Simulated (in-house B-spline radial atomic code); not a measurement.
# At⁺: excited configurations

Aim: the energies of several excited configurations of At⁺ above a reference configuration, each from its own self-consistent run.

Program: in-house B-spline radial atomic code version 1. Level of theory: non-relativistic Hartree-Fock, average of configuration, point nucleus, basis-set limit. These are calculated values, not measurements, unless marked.

## (1) The atom as given

```
element       : astatine (Z = 85)
charge        : +1
electrons     : 84
configuration : [Xe] 4f14 5d10 6s2 6p4
Hamiltonian   : non-relativistic
nucleus       : point
```

The outer shells:

[Xe] 4f14 5d10 6s2 6p4
```
[Xe] core
4f [↑↓][↑↓][↑↓][↑↓][↑↓][↑↓][↑↓]
5d [↑↓][↑↓][↑↓][↑↓][↑↓]
6s [↑↓]
6p [↑↓][↑ ][↑ ]
```

The boxes draw the filling by Hund's rule, which heavy ions in jj coupling don't follow; these runs average over all states of the configuration.

Settings, as recorded:

```ini
Z = 85
electrons = 84.0
configuration = [Xe] 4f14 5d10 6s2 6p4
hamiltonian = nr
method = hf
spin_polarised = False
```

From the earlier run of the reference: total energy -21266.523852 hartree. Levels, eight at most:

```
orbital  occupation  energy (eV)  <r> (bohr)
     4p           6      -773.76      0.4065
     4d          10      -556.66      0.4080
     4f          14      -258.63      0.4084
     5s           2      -183.80      0.8831
     5p           6      -139.66      0.9374
     5d          10      -64.219       1.101
     6s           2      -28.466       2.203
     6p           4      -18.215       2.559
```

## (2) Configuration [Kr] 4d10 4f14 5s2 5p5 5d9 6s2 6p4 8s2

Settings, as recorded:

```ini
Z = 85
electrons = 84.0
configuration = [Kr] 4d10 4f14 5s2 5p5 5d9 6s2 6p4 8s2
hamiltonian = nr
method = hf
spin_polarised = False
```

The program writes no log. Results of the run, from its result record (rounded, main fields):

```text
status: converged
scf [iteration, energy, orbital gradient]:
  - [1, -21254.6607334, 1.18]
  - [2, -21258.0696354, 0.273]
  - [3, -21259.135901, 0.042]
  - [4, -21259.1682587, 0.0126]
  - [5, -21259.1729208, 0.00389]
  - [6, -21259.1726139, 0.00168]
  - [7, -21259.1724253, 0.000604]
  - [8, -21259.1724135, 0.000239]
  - [9, -21259.1724104, 4.95e-05]
  - [10, -21259.1724105, 1.22e-05]
  - [11, -21259.1724105, 9.74e-07]
  - [12, -21259.1724105, 3.27e-07]
energy [hartree]: {"total": -21259.1724105, "kinetic": 21259.1724201, "nuclear": -50437.2795226, "coulomb": 8295.93674542, "exact_exchange": -377.002053372}
orbitals [hartree, bohr; first row names the columns]:
  - ["name", "occ", "eps", "<r>"]
  - ["1s", 2.0, -3154.1759, 0.0178]
  - ["2s", 2.0, -543.53371, 0.074705]
  - ["2p", 6.0, -523.58098, 0.06313]
  - ["3s", 2.0, -135.50782, 0.18705]
  - ["3p", 6.0, -125.91624, 0.17802]
  - ["3d", 10.0, -108.24965, 0.15505]
  - ["4s", 2.0, -33.924255, 0.40449]
  - ["4p", 6.0, -29.582504, 0.40673]
  - ["4d", 10.0, -21.606796, 0.408]
  - ["4f", 14.0, -10.656246, 0.4075]
  - ["5s", 2.0, -7.6882693, 0.87219]
  - ["5p", 5.0, -6.1023022, 0.91796]
  - ["5d", 9.0, -3.2672419, 1.064]
  - ["6s", 2.0, -1.6489459, 1.9873]
  - ["6p", 4.0, -1.1943737, 2.2239]
  - ["8s", 2.0, -0.17773521, 8.7761]
sum_r [bohr^k]: {"-1": 593.3798, "1": 62.92384, "2": 226.367}
energy_minus_base [hartree]: 7.35144105
```

Wall time 0.56 s (1 thread, shared host).

energy_minus_base is the energy less that of the reference run.

## (3) [Kr] 4d10 4f13 5s2 5p5 5d10 5f1 6s2 6p4 6d1

Settings, as recorded:

```ini
Z = 85
electrons = 84.0
configuration = [Kr] 4d10 4f13 5s2 5p5 5d10 5f1 6s2 6p4 6d1
hamiltonian = nr
method = hf
spin_polarised = False
```

Main fields:

```text
status: converged
scf [iteration, energy, orbital gradient]:
  - [1, -21246.5146464, 1.18]
  - [2, -21249.7656419, 0.363]
  - [3, -21252.4231366, 0.043]
  - [4, -21252.5158234, 0.0112]
  - [5, -21252.5205142, 0.00531]
  - [6, -21252.5221746, 0.00214]
  - [7, -21252.522468, 0.000293]
  - [8, -21252.5224763, 0.000313]
  - [9, -21252.5224814, 9.86e-05]
  - [10, -21252.522482, 1.4e-05]
  - [11, -21252.522482, 3.82e-06]
  - [12, -21252.522482, 4.58e-08]
energy [hartree]: {"total": -21252.522482, "kinetic": 21252.5225, "nuclear": -50417.3023993, "coulomb": 8287.4569678, "exact_exchange": -375.199550522}
orbitals [hartree, bohr; first row names the columns]:
  - ["name", "occ", "eps", "<r>"]
  - ["1s", 2.0, -3154.4195, 0.0178]
  - ["2s", 2.0, -543.8408, 0.074709]
  - ["2p", 6.0, -523.8746, 0.063134]
  - ["3s", 2.0, -135.87366, 0.18703]
  - ["3p", 6.0, -126.27836, 0.17799]
  - ["3d", 10.0, -108.60441, 0.15501]
  - ["4s", 2.0, -34.070664, 0.40314]
  - ["4p", 6.0, -29.720791, 0.40512]
  - ["4d", 10.0, -21.728803, 0.4053]
  - ["4f", 13.0, -10.835136, 0.40251]
  - ["5s", 2.0, -7.4542743, 0.86449]
  - ["5p", 5.0, -5.862456, 0.90868]
  - ["5d", 10.0, -2.9607875, 1.0504]
  - ["5f", 1.0, -0.22265415, 2.5743]
  - ["6s", 2.0, -1.2982668, 2.0318]
  - ["6p", 4.0, -0.86686931, 2.3105]
  - ["6d", 1.0, -0.30914054, 3.7283]
sum_r [bohr^k]: {"-1": 593.1447, "1": 52.46356, "2": 83.46817}
energy_minus_base [hartree]: 14.0013696
```

It took 0.68 s on 1 thread, shared host.

## (4) Run with [Kr] 4d8 4f14 5s2 5p6 5d10 6s2 6p4 7p1 8p1

Settings, as recorded:

```ini
Z = 85
electrons = 84.0
configuration = [Kr] 4d8 4f14 5s2 5p6 5d10 6s2 6p4 7p1 8p1
hamiltonian = nr
method = hf
spin_polarised = False
```

Main fields:

```text
status: converged
scf [iteration, energy, orbital gradient]:
  - [1, -21218.5417777, 1.18]
  - [2, -21223.2634191, 0.42]
  - [3, -21225.7208899, 0.066]
  - [4, -21225.8423929, 0.0144]
  - [5, -21225.8709356, 0.00717]
  - [6, -21225.8743042, 0.00137]
  - [7, -21225.8745083, 0.000852]
  - [8, -21225.8745596, 0.000301]
  - [9, -21225.8745789, 0.000143]
  - [10, -21225.8745802, 2.61e-05]
  - [11, -21225.8745802, 5.2e-06]
  - [12, -21225.8745802, 9.89e-08]
energy [hartree]: {"total": -21225.8745802, "kinetic": 21225.8745907, "nuclear": -50296.0759141, "coulomb": 8216.5208515, "exact_exchange": -372.194108278}
orbitals [hartree, bohr; first row names the columns]:
  - ["name", "occ", "eps", "<r>"]
  - ["1s", 2.0, -3155.8777, 0.017801]
  - ["2s", 2.0, -545.19528, 0.074695]
  - ["2p", 6.0, -525.26219, 0.063119]
  - ["3s", 2.0, -136.92866, 0.18692]
  - ["3p", 6.0, -127.35624, 0.17786]
  - ["3d", 10.0, -109.71504, 0.15508]
  - ["4s", 2.0, -34.842989, 0.40205]
  - ["4p", 6.0, -30.453243, 0.40346]
  - ["4d", 8.0, -22.61788, 0.40564]
  - ["4f", 14.0, -11.617267, 0.3989]
  - ["5s", 2.0, -8.0321846, 0.85611]
  - ["5p", 6.0, -6.3461998, 0.90255]
  - ["5d", 10.0, -3.4157836, 1.0298]
  - ["6s", 2.0, -1.6265589, 1.9619]
  - ["6p", 4.0, -1.167927, 2.1825]
  - ["7p", 1.0, -0.31684251, 5.0297]
  - ["8p", 1.0, -0.15239607, 10.924]
sum_r [bohr^k]: {"-1": 591.7185, "1": 61.64347, "2": 210.8419}
energy_minus_base [hartree]: 40.6492714
```

Run time: 0.66 s. Hardware: 1 thread, shared host.

## (5) [Kr] 4d10 4f14 5s2 5p5 5d9 6s2 6p4 6d1 8p1

Settings, as recorded:

```ini
Z = 85
electrons = 84.0
configuration = [Kr] 4d10 4f14 5s2 5p5 5d9 6s2 6p4 6d1 8p1
hamiltonian = nr
method = hf
spin_polarised = False
```

Main fields:

```text
status: converged
scf [iteration, energy, orbital gradient]:
  - [1, -21254.8252668, 1.18]
  - [2, -21258.1070151, 0.276]
  - [3, -21259.3616402, 0.0411]
  - [4, -21259.4061028, 0.0123]
  - [5, -21259.4099962, 0.00321]
  - [6, -21259.4104315, 0.00162]
  - [7, -21259.4104635, 0.000126]
  - [8, -21259.4104643, 3.28e-05]
  - [9, -21259.4104643, 2.19e-06]
  - [10, -21259.4104643, 4.6e-07]
energy [hartree]: {"total": -21259.4104643, "kinetic": 21259.4103185, "nuclear": -50449.9585074, "coulomb": 8308.10635509, "exact_exchange": -376.968630575}
orbitals [hartree, bohr; first row names the columns]:
  - ["name", "occ", "eps", "<r>"]
  - ["1s", 2.0, -3154.025, 0.0178]
  - ["2s", 2.0, -543.38158, 0.074705]
  - ["2p", 6.0, -523.42909, 0.06313]
  - ["3s", 2.0, -135.35623, 0.18705]
  - ["3p", 6.0, -125.76482, 0.17802]
  - ["3d", 10.0, -108.0983, 0.15505]
  - ["4s", 2.0, -33.773054, 0.4045]
  - ["4p", 6.0, -29.43177, 0.40673]
  - ["4d", 10.0, -21.456566, 0.408]
  - ["4f", 14.0, -10.505836, 0.40752]
  - ["5s", 2.0, -7.5388237, 0.8724]
  - ["5p", 5.0, -5.954207, 0.91805]
  - ["5d", 9.0, -3.120398, 1.064]
  - ["6s", 2.0, -1.5093405, 2.009]
  - ["6p", 4.0, -1.0667201, 2.2582]
  - ["6d", 1.0, -0.47014735, 3.2701]
  - ["8p", 1.0, -0.12860931, 11.437]
sum_r [bohr^k]: {"-1": 593.5289, "1": 60.2601, "2": 213.9531}
energy_minus_base [hartree]: 7.11338727
```

It took 0.69 s on 1 thread, shared host.

## (6) Run with [Xe] 4f14 5d10 6s1 6p3 7p1 8p1

Settings, as recorded:

```ini
Z = 85
electrons = 84.0
configuration = [Xe] 4f14 5d10 6s1 6p3 7p1 8p1
hamiltonian = nr
method = hf
spin_polarised = False
```

Main fields:

```text
status: converged
scf [iteration, energy, orbital gradient]:
  - [1, -21262.4301366, 1.18]
  - [2, -21264.2707549, 0.217]
  - [3, -21264.999999, 0.0393]
  - [4, -21265.0433774, 0.0128]
  - [5, -21265.0597725, 0.00328]
  - [6, -21265.0640966, 0.00141]
  - [7, -21265.0643256, 0.000401]
  - [8, -21265.0643548, 0.000325]
  - [9, -21265.0643589, 6.81e-05]
  - [10, -21265.0643589, 2.18e-05]
  - [11, -21265.0643589, 8.32e-07]
energy [hartree]: {"total": -21265.0643589, "kinetic": 21265.0642959, "nuclear": -50497.8068291, "coulomb": 8346.61893366, "exact_exchange": -378.940759322}
orbitals [hartree, bohr; first row names the columns]:
  - ["name", "occ", "eps", "<r>"]
  - ["1s", 2.0, -3153.4557, 0.0178]
  - ["2s", 2.0, -542.82805, 0.074706]
  - ["2p", 6.0, -522.87468, 0.06313]
  - ["3s", 2.0, -134.82165, 0.18707]
  - ["3p", 6.0, -125.23253, 0.17802]
  - ["3d", 10.0, -107.5616, 0.15505]
  - ["4s", 2.0, -33.259682, 0.40468]
  - ["4p", 6.0, -28.925352, 0.4065]
  - ["4d", 10.0, -20.947705, 0.40793]
  - ["5s", 2.0, -7.2322866, 0.88378]
  - ["5p", 6.0, -5.6143542, 0.93607]
  - ["4f", 14.0, -9.9954429, 0.40837]
  - ["5d", 10.0, -2.8373304, 1.0946]
  - ["6s", 1.0, -1.4459428, 2.0842]
  - ["6p", 3.0, -1.0127499, 2.3528]
  - ["7p", 1.0, -0.25716816, 7.7984]
  - ["8p", 1.0, -0.1660847, 8.7074]
sum_r [bohr^k]: {"-1": 594.0918, "1": 60.57934, "2": 215.8952}
energy_minus_base [hartree]: 1.45949271
```

Run time: 0.66 s. Hardware: 1 thread, shared host.

## (7) All configurations in order

| net move | configuration | energy above the reference (eV) | largest <r> (bohr) |
| --- | --- | --- | --- |
| 6p, 6s → 7p, 8p | [Xe] 4f14 5d10 6s1 6p3 7p1 8p1 | 39.715 | 8.71 |
| 5d, 5p → 6d, 8p | [Kr] 4d10 4f14 5s2 5p5 5d9 6s2 6p4 6d1 8p1 | 193.57 | 11.4 |
| 5d, 5p → 2×8s | [Kr] 4d10 4f14 5s2 5p5 5d9 6s2 6p4 8s2 | 200.04 | 8.78 |
| 4f, 5p → 5f, 6d | [Kr] 4d10 4f13 5s2 5p5 5d10 5f1 6s2 6p4 6d1 | 381.00 | 3.73 |
| 2×4d → 7p, 8p | [Kr] 4d8 4f14 5s2 5p6 5d10 6s2 6p4 7p1 8p1 | 1106.12 | 10.9 |

What this shows: At the bottom stands 6p, 6s → 7p, 8p (39.715 eV), at the top 2×4d → 7p, 8p (1106.12 eV). 5 of them lie more than 2 % above the ionisation threshold that Koopmans' theorem gives (18.215 eV), where such states can decay by emitting an electron. Two partly filled shells share a symmetry and can mix in the average, which may lower the energy, for: 6p, 6s → 7p, 8p; 5d, 5p → 6d, 8p; 5d, 5p → 2×8s; 4f, 5p → 5f, 6d; 2×4d → 7p, 8p. These are averages over configurations, without correlation, not spectroscopic levels.
